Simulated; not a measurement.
# TiSi: a scan of the volume

Aim, for TiSi: follow energy and moments against volume.

Program: an electronic-structure code. Level of theory: DFT PBEsol, scalar-relativistic, plane waves, PAW. These are calculated values, not measurements.

## (1) Starting point

The structure is cubic, space group F-43m (No. 216). The conventional cell has a = 5.720 Å, b = 5.720 Å, c = 5.720 Å, α = 90.00°, β = 90.00°, γ = 90.00°. Ti (site symmetry -43m) has 4 Si at 2.48 Å in its first shell of neighbours. Si (site symmetry -43m) is surrounded by 4 Ti at 2.48 Å.

Structure file:

```xyz
2
Lattice="0.0000 2.8599 2.8599 2.8599 0.0000 2.8599 2.8599 2.8599 0.0000" Properties=species:S:1:pos:R:3 pbc="T T T"
Ti    0.0000    0.0000    0.0000
Si    1.4299    1.4299    1.4299
```

This cell was relaxed beforehand with the same method: volume 23.39 Å³/atom, gap on the mesh 0.04 eV.

The structure is invented: a known structure type filled with these elements, not a reported compound.

## (2) V/V0 = 1.06, start: large parallel starting moments

The input, input.yaml:

```yaml
crystal:
  lattice:
    - [0.0, 2.9159401092, 2.9159401092]
    - [2.9159401092, 0.0, 2.9159401092]
    - [2.9159401092, 2.9159401092, 0.0]
  atoms:
    - { symbol: Ti, position: [0.0, 0.0, 0.0], spin: 2.5 }
    - { symbol: Si, position: [0.25, 0.25, 0.25] }
basis:
  ecutwfc: 420
kpoints:
  mp_grid: { grid: [12, 12, 12] }
hamiltonian:
  xc: pbesol
scf:
  occupations: { method: gaussian, width: 0.1 }
  lower_state_search: "off"
output:
  forces: true
  stress: true
  eigenvalues: true
  populations: true
magnetization:
  spin_polarized: true
```

Command:

```
$ dft run input.yaml --threads 1 --pin off --max-ram 2560MiB --backend cpu --events-out ev --progress --plain --runs-dir out
```

What it wrote (excerpt; [...] marks lines left out):

```text
Warning: RAYON_NUM_THREADS=1 ignored (pool sized by the plan → 1); use --threads N
[...]
Pseudopotentials: kind: paw
Pseudopotential: Ti, paw, valence charge 12, recommended cutoff 420 eV (normal), Ti.paw
Pseudopotential: Si, paw, valence charge 4, recommended cutoff 420 eV (normal), Si.paw
Functional definition: PBEsol
[...]
Crystal: 2 atoms, lattice volume = 49.587 Å³
Basis set: ecut = 420 eV, 941 PW (Γ), exchange–correlation on 60×60×60 points (8 copies of the dense FFT grid, shifted against one another)
Bands: 14, of which v1, the nominal top of the filled ones, is band 8 counted from 1 (7 counted from 0)
Symmetry: 24 space group operations
Space group: F-43m (ITA 216), of the structure as read, at distance tolerance 3.7e-5 Å
Magnetic group: BNS 216.74 (UNI 1576), of the structure as read, at distance tolerance 3.7e-5 Å
k-points: 72 of 1728 (time reversal used)
[...]
Starting moments: Σ|m| = 2.5 μB on 1 of 2 sites
[...]
SCF iter   1: F=—  HF=-3093.438408 eV  |F-HF|=—  |Δ(HF+E_count)|=         —  Δρ=1.04e-1 (↑1.04e-1 ↓6.65e-2)  dr2=2.32e0  dr2_m=3.08e0  M=0.204 μB ∫|m|=0.605 μB  β_m=0.30  ethr=3.10e-3  ⟨swp⟩=5.2  Hψ=11534  notcnv=0
[...]
spin=Collinear: Kerker preconditioning applied to the charge; magnetization (m = ρ↑ − ρ↓) channel mixes plain (no charge-response kernel on spin).
[...]
spin-set hold released at iteration 7 (site moments contracting): the magnetisation degrees of freedom join the quasi-Newton model from the next iteration; the mixer history was flushed
[...]
SCF iter  16: F=-3094.008231 eV  HF=-3094.008231 eV  |F-HF|=9.09e-13  |Δ(HF+E_count)|=  1.04e-10  Δρ=4.75e-8 (↑4.75e-8 ↓3.26e-8)  dr2=2.92e-12  dr2_m=2.68e-13  M=-0.000 μB ∫|m|=0.000 μB  ethr=1.00e-12  ⟨swp⟩=1.0  Hψ=5149  notcnv=0
WARN: the starting moments were not kept: the SCF closed with an absolute magnetisation of 1.2e-6 μB, where they sum to 2.5 μB in size (1 site). That is at most 0.1 of that sum. Measured as dr2_m measures the in/out step, that magnetisation stands 1.3e-13 eV from none, at or under the [...]
SCF converged after 16 iterations
Magnetization: -0.0000 μB (8.0000 up, 8.0000 down)
Absolute magnetization: 0.0000 μB (∫|ρ↑−ρ↓|, with the PAW one-centre terms)
Spin contamination: 0.0000 ħ² per cell (⟨S²⟩ above its minimum at these occupations)
Per-site moments (μB) at R_I (Å): [(-1.5868131994169326e-7, 1.0416772618234826), (2.8600355420411945e-7, 1.0416772618234826)]
Free energy (F): -3094.008231 eV
[...]
E sigma→0 (E₀):  -3094.007633 eV
Entropy (-TS):   -0.001197 eV (-0.598 meV/atom)
Fermi energy:    5.632206 eV
[...]
--- Forces (eV/Å), atoms counted from 1 ---
  atom   1  Ti     0.00000000    -0.00000000     0.00000000
  atom   2  Si     0.00000000    -0.00000000     0.00000000
[...]
--- Stress (GPa, compression-positive) ---
       -3.393641       0.000000      -0.000000
       -0.000000      -3.393641       0.000000
       -0.000000       0.000000      -3.393641
  P = ⅓ Tr σ = -3.3936 GPa (-33.936 kbar)
--- Band table (eV; the first three rows and the last of 144) ---
  k-point 0 ↑: bands = ["-51.1372", "-27.4869", "-27.4869", "-27.4869", "-2.2166", "4.6668", "4.6668", "4.6668", "6.6064", "6.6064", "11.0165", "11.6092", "11.6092", "11.6092"]
[...]
--- Löwdin populations: 2 sites ---
  site symbol       q [e]    m [muB]
     0     Ti     11.1972    -0.0000
     1     Si      4.7400     0.0000
  spilling = 0.003923 (of n_electrons = 16.000000)
```

Run time: 34 s. Hardware: 1 thread of Intel Xeon at 2.50GHz (Skylake/Cascade Lake), shared host; peak memory 0.44 GiB.

Read-out: -1547.0038 eV/atom at zero smearing, pressure -3.39 GPa and a gap of 0.14 eV on the mesh. The moments have vanished. The log warns that the starting moments were lost.

## (3) V/V0 = 1.12, start: large parallel starting moments

input.yaml: that of step 2 with these lines changed.

```diff
@@ -2,5 +2,5 @@
   lattice:
-    - [0.0, 2.9159401092, 2.9159401092]
-    - [2.9159401092, 0.0, 2.9159401092]
-    - [2.9159401092, 2.9159401092, 0.0]
+    - [0.0, 2.9699512375, 2.9699512375]
+    - [2.9699512375, 0.0, 2.9699512375]
+    - [2.9699512375, 2.9699512375, 0.0]
   atoms:
```

Command:

```
$ dft run input.yaml --threads 1 --pin off --max-ram 2560MiB --backend cpu --events-out ev --progress --plain --runs-dir out
```

What it wrote (excerpt; [...] marks lines left out):

```text
Warning: RAYON_NUM_THREADS=1 ignored (pool sized by the plan → 1); use --threads N
[...]
Pseudopotentials: kind: paw
Pseudopotential: Ti, paw, valence charge 12, recommended cutoff 420 eV (normal), Ti.paw
Pseudopotential: Si, paw, valence charge 4, recommended cutoff 420 eV (normal), Si.paw
Functional definition: PBEsol
[...]
Crystal: 2 atoms, lattice volume = 52.394 Å³
Basis set: ecut = 420 eV, 965 PW (Γ), exchange–correlation on 60×60×60 points (8 copies of the dense FFT grid, shifted against one another)
Bands: 14, of which v1, the nominal top of the filled ones, is band 8 counted from 1 (7 counted from 0)
Symmetry: 24 space group operations
Space group: F-43m (ITA 216), of the structure as read, at distance tolerance 3.7e-5 Å
Magnetic group: BNS 216.74 (UNI 1576), of the structure as read, at distance tolerance 3.7e-5 Å
k-points: 72 of 1728 (time reversal used)
[...]
Starting moments: Σ|m| = 2.5 μB on 1 of 2 sites
[...]
WARN: the starting moments were not kept: the SCF closed with an absolute magnetisation of 2.8e-6 μB, where they sum to 2.5 μB in size (1 site). That is at most 0.1 of that sum. Measured as dr2_m measures the in/out step, that magnetisation stands 9.4e-13 eV from none, at or under the [...]
Absolute magnetization: 0.0000 μB (∫|ρ↑−ρ↓|, with the PAW one-centre terms)
Spin contamination: 0.0000 ħ² per cell (⟨S²⟩ above its minimum at these occupations)
Per-site moments (μB) at R_I (Å): [(-7.184888987742223e-7, 1.0609719531163628), (-2.911012092265134e-7, 1.0609719531163628)]
Free energy (F): -3093.924664 eV
[...]
E sigma→0 (E₀):  -3093.924333 eV
Entropy (-TS):   -0.000662 eV (-0.331 meV/atom)
Fermi energy:    5.147091 eV
[...]
--- Forces (eV/Å), atoms counted from 1 ---
  atom   1  Ti     0.00000000    -0.00000000     0.00000000
  atom   2  Si     0.00000000    -0.00000000    -0.00000000
[...]
--- Stress (GPa, compression-positive) ---
       -6.028455      -0.000000      -0.000000
       -0.000000      -6.028455       0.000000
       -0.000000       0.000000      -6.028455
  P = ⅓ Tr σ = -6.0285 GPa (-60.285 kbar)
--- Band table (eV; the first three rows and the last of 144) ---
  k-point 0 ↑: bands = ["-51.7474", "-28.0872", "-28.0872", "-28.0872", "-2.5343", "4.2240", "4.2240", "4.2240", "6.0663", "6.0663", "10.1901", "10.7726", "10.7726", "10.7726"]
[...]
--- Löwdin populations: 2 sites ---
  site symbol       q [e]    m [muB]
     0     Ti     11.1732    -0.0000
     1     Si      4.7641     0.0000
  spilling = 0.003919 (of n_electrons = 16.000000)
```

Run time: 35 s. Hardware: 1 thread of Intel Xeon at 2.50GHz (Skylake/Cascade Lake), shared host; peak memory 0.44 GiB.

This run gives -1546.9622 eV/atom at zero smearing, pressure -6.03 GPa and a gap of 0.22 eV on the mesh. The moments have vanished. The log warns that the starting moments were lost.

## (4) V/V0 = 1.2, start: large parallel starting moments

input.yaml: that of step 3 with these lines changed.

```diff
@@ -2,5 +2,5 @@
   lattice:
-    - [0.0, 2.9699512375, 2.9699512375]
-    - [2.9699512375, 0.0, 2.9699512375]
-    - [2.9699512375, 2.9699512375, 0.0]
+    - [0.0, 3.0390445041, 3.0390445041]
+    - [3.0390445041, 0.0, 3.0390445041]
+    - [3.0390445041, 3.0390445041, 0.0]
   atoms:
```

Command:

```
$ dft run input.yaml --threads 1 --pin off --max-ram 2560MiB --backend cpu --events-out ev --progress --plain --runs-dir out
```

What it wrote (excerpt; [...] marks lines left out):

```text
Warning: RAYON_NUM_THREADS=1 ignored (pool sized by the plan → 1); use --threads N
[...]
Pseudopotentials: kind: paw
Pseudopotential: Ti, paw, valence charge 12, recommended cutoff 420 eV (normal), Ti.paw
Pseudopotential: Si, paw, valence charge 4, recommended cutoff 420 eV (normal), Si.paw
Functional definition: PBEsol
[...]
Crystal: 2 atoms, lattice volume = 56.136 Å³
Basis set: ecut = 420 eV, 1067 PW (Γ), exchange–correlation on 60×60×60 points (8 copies of the dense FFT grid, shifted against one another)
Bands: 14, of which v1, the nominal top of the filled ones, is band 8 counted from 1 (7 counted from 0)
Symmetry: 24 space group operations
Space group: F-43m (ITA 216), of the structure as read, at distance tolerance 3.8e-5 Å
Magnetic group: BNS 216.74 (UNI 1576), of the structure as read, at distance tolerance 3.8e-5 Å
k-points: 72 of 1728 (time reversal used)
[...]
Starting moments: Σ|m| = 2.5 μB on 1 of 2 sites
[...]
WARN: the starting moments were not kept: the SCF closed with an absolute magnetisation of 4.3e-6 μB, where they sum to 2.5 μB in size (1 site). That is at most 0.1 of that sum. Measured as dr2_m measures the in/out step, that magnetisation stands 2.9e-12 eV from none, at or under the [...]
Absolute magnetization: 0.0000 μB (∫|ρ↑−ρ↓|, with the PAW one-centre terms)
Spin contamination: 0.0000 ħ² per cell (⟨S²⟩ above its minimum at these occupations)
Per-site moments (μB) at R_I (Å): [(7.425568860678899e-7, 1.0856545193101086), (-9.928767425752999e-7, 1.0856545193101086)]
Free energy (F): -3093.752157 eV
[...]
E sigma→0 (E₀):  -3093.752013 eV
Entropy (-TS):   -0.000288 eV (-0.144 meV/atom)
Fermi energy:    4.573434 eV
[...]
--- Forces (eV/Å), atoms counted from 1 ---
  atom   1  Ti     0.00000000    -0.00000000    -0.00000000
  atom   2  Si     0.00000000     0.00000000     0.00000000
[...]
--- Stress (GPa, compression-positive) ---
       -8.581721      -0.000000      -0.000000
       -0.000000      -8.581721       0.000000
       -0.000000       0.000000      -8.581721
  P = ⅓ Tr σ = -8.5817 GPa (-85.817 kbar)
--- Band table (eV; the first three rows and the last of 144) ---
  k-point 0 ↑: bands = ["-52.4686", "-28.7982", "-28.7982", "-28.7982", "-2.9096", "3.6990", "3.6990", "3.6990", "5.4236", "5.4236", "9.2000", "9.7714", "9.7714", "9.7714"]
[...]
--- Löwdin populations: 2 sites ---
  site symbol       q [e]    m [muB]
     0     Ti     11.1506     0.0000
     1     Si      4.7858    -0.0000
  spilling = 0.003977 (of n_electrons = 16.000000)
```

Run time: 35 s. Hardware: 1 thread of Intel Xeon at 2.50GHz (Skylake/Cascade Lake), shared host; peak memory 0.45 GiB.

Result: -1546.8760 eV/atom at zero smearing, pressure -8.58 GPa and a gap of 0.28 eV on the mesh. The moments have vanished. The log warns that the starting moments were lost.

## (5) V/V0 = 1.3, start: large parallel starting moments

input.yaml: that of step 4 with these lines changed.

```diff
@@ -2,5 +2,5 @@
   lattice:
-    - [0.0, 3.0390445041, 3.0390445041]
-    - [3.0390445041, 0.0, 3.0390445041]
-    - [3.0390445041, 3.0390445041, 0.0]
+    - [0.0, 3.1212203423, 3.1212203423]
+    - [3.1212203423, 0.0, 3.1212203423]
+    - [3.1212203423, 3.1212203423, 0.0]
   atoms:
```

Command:

```
$ dft run input.yaml --threads 1 --pin off --max-ram 2560MiB --backend cpu --events-out ev --progress --plain --runs-dir out
```

What it wrote (excerpt; [...] marks lines left out):

```text
Warning: RAYON_NUM_THREADS=1 ignored (pool sized by the plan → 1); use --threads N
[...]
Pseudopotentials: kind: paw
Pseudopotential: Ti, paw, valence charge 12, recommended cutoff 420 eV (normal), Ti.paw
Pseudopotential: Si, paw, valence charge 4, recommended cutoff 420 eV (normal), Si.paw
Functional definition: PBEsol
[...]
Crystal: 2 atoms, lattice volume = 60.814 Å³
Basis set: ecut = 420 eV, 1243 PW (Γ), exchange–correlation on 60×60×60 points (8 copies of the dense FFT grid, shifted against one another)
Bands: 14, of which v1, the nominal top of the filled ones, is band 8 counted from 1 (7 counted from 0)
Symmetry: 24 space group operations
Space group: F-43m (ITA 216), of the structure as read, at distance tolerance 3.9e-5 Å
Magnetic group: BNS 216.74 (UNI 1576), of the structure as read, at distance tolerance 3.9e-5 Å
k-points: 72 of 1728 (time reversal used)
[...]
Starting moments: Σ|m| = 2.5 μB on 1 of 2 sites
[...]
WARN: the starting moments were not kept: the SCF closed with an absolute magnetisation of 5.8e-6 μB, where they sum to 2.5 μB in size (1 site). That is at most 0.1 of that sum. Measured as dr2_m measures the in/out step, that magnetisation stands 3.5e-12 eV from none, at or under the [...]
Absolute magnetization: 0.0000 μB (∫|ρ↑−ρ↓|, with the PAW one-centre terms)
Spin contamination: 0.0000 ħ² per cell (⟨S²⟩ above its minimum at these occupations)
Per-site moments (μB) at R_I (Å): [(1.7701636344505983e-6, 1.1150106442367314), (7.22458006446585e-7, 1.1150106442367314)]
Free energy (F): -3093.468980 eV
[...]
E sigma→0 (E₀):  -3093.468926 eV
Entropy (-TS):   -0.000110 eV (-0.055 meV/atom)
Fermi energy:    3.953133 eV
[...]
--- Forces (eV/Å), atoms counted from 1 ---
  atom   1  Ti     0.00000000    -0.00000000     0.00000000
  atom   2  Si     0.00000000     0.00000000    -0.00000000
[...]
--- Stress (GPa, compression-positive) ---
      -10.639262       0.000000      -0.000000
       -0.000000     -10.639262       0.000000
       -0.000000       0.000000     -10.639262
  P = ⅓ Tr σ = -10.6393 GPa (-106.393 kbar)
--- Band table (eV; the first three rows and the last of 144) ---
  k-point 0 ↑: bands = ["-53.2472", "-29.5674", "-29.5674", "-29.5674", "-3.3159", "3.1300", "3.1300", "3.1300", "4.7237", "4.7237", "8.1122", "8.6805", "8.6805", "8.6805"]
[...]
--- Löwdin populations: 2 sites ---
  site symbol       q [e]    m [muB]
     0     Ti     11.1327     0.0000
     1     Si      4.8017    -0.0000
  spilling = 0.004101 (of n_electrons = 16.000000)
```

Wall time 41 s (1 thread of Intel Xeon at 2.50GHz (Skylake/Cascade Lake), shared host); peak memory 0.45 GiB.

This run gives -1546.7345 eV/atom at zero smearing, pressure -10.64 GPa and a gap of 0.34 eV on the mesh. The moments have vanished. The log warns that the starting moments were lost.

## (6) The sweep of the volume side by side

The cell is scaled evenly at fixed fractional positions; V0 is the volume of the base cell. Start: large parallel starting moments.

```csv
V/V0,energy above the lowest (meV/atom),pressure (GPa)
1.06,0.00,-3.4
1.12,41.6,-6.0
1.20,128,-8.6
1.30,269,-10.6
```

## (7) Outcome

| quantity | value |
| --- | --- |
| lowest point, start “large parallel starting moments” | V/V0 = 1.06 |

For the start “large parallel starting moments” the lowest point lies at V/V0 = 1.06, the smallest volume tried; all points are expanded cells, and the minimum lies below them. From this start no run keeps a moment; that shows where this start leads, and other orders were not tried at these volumes.
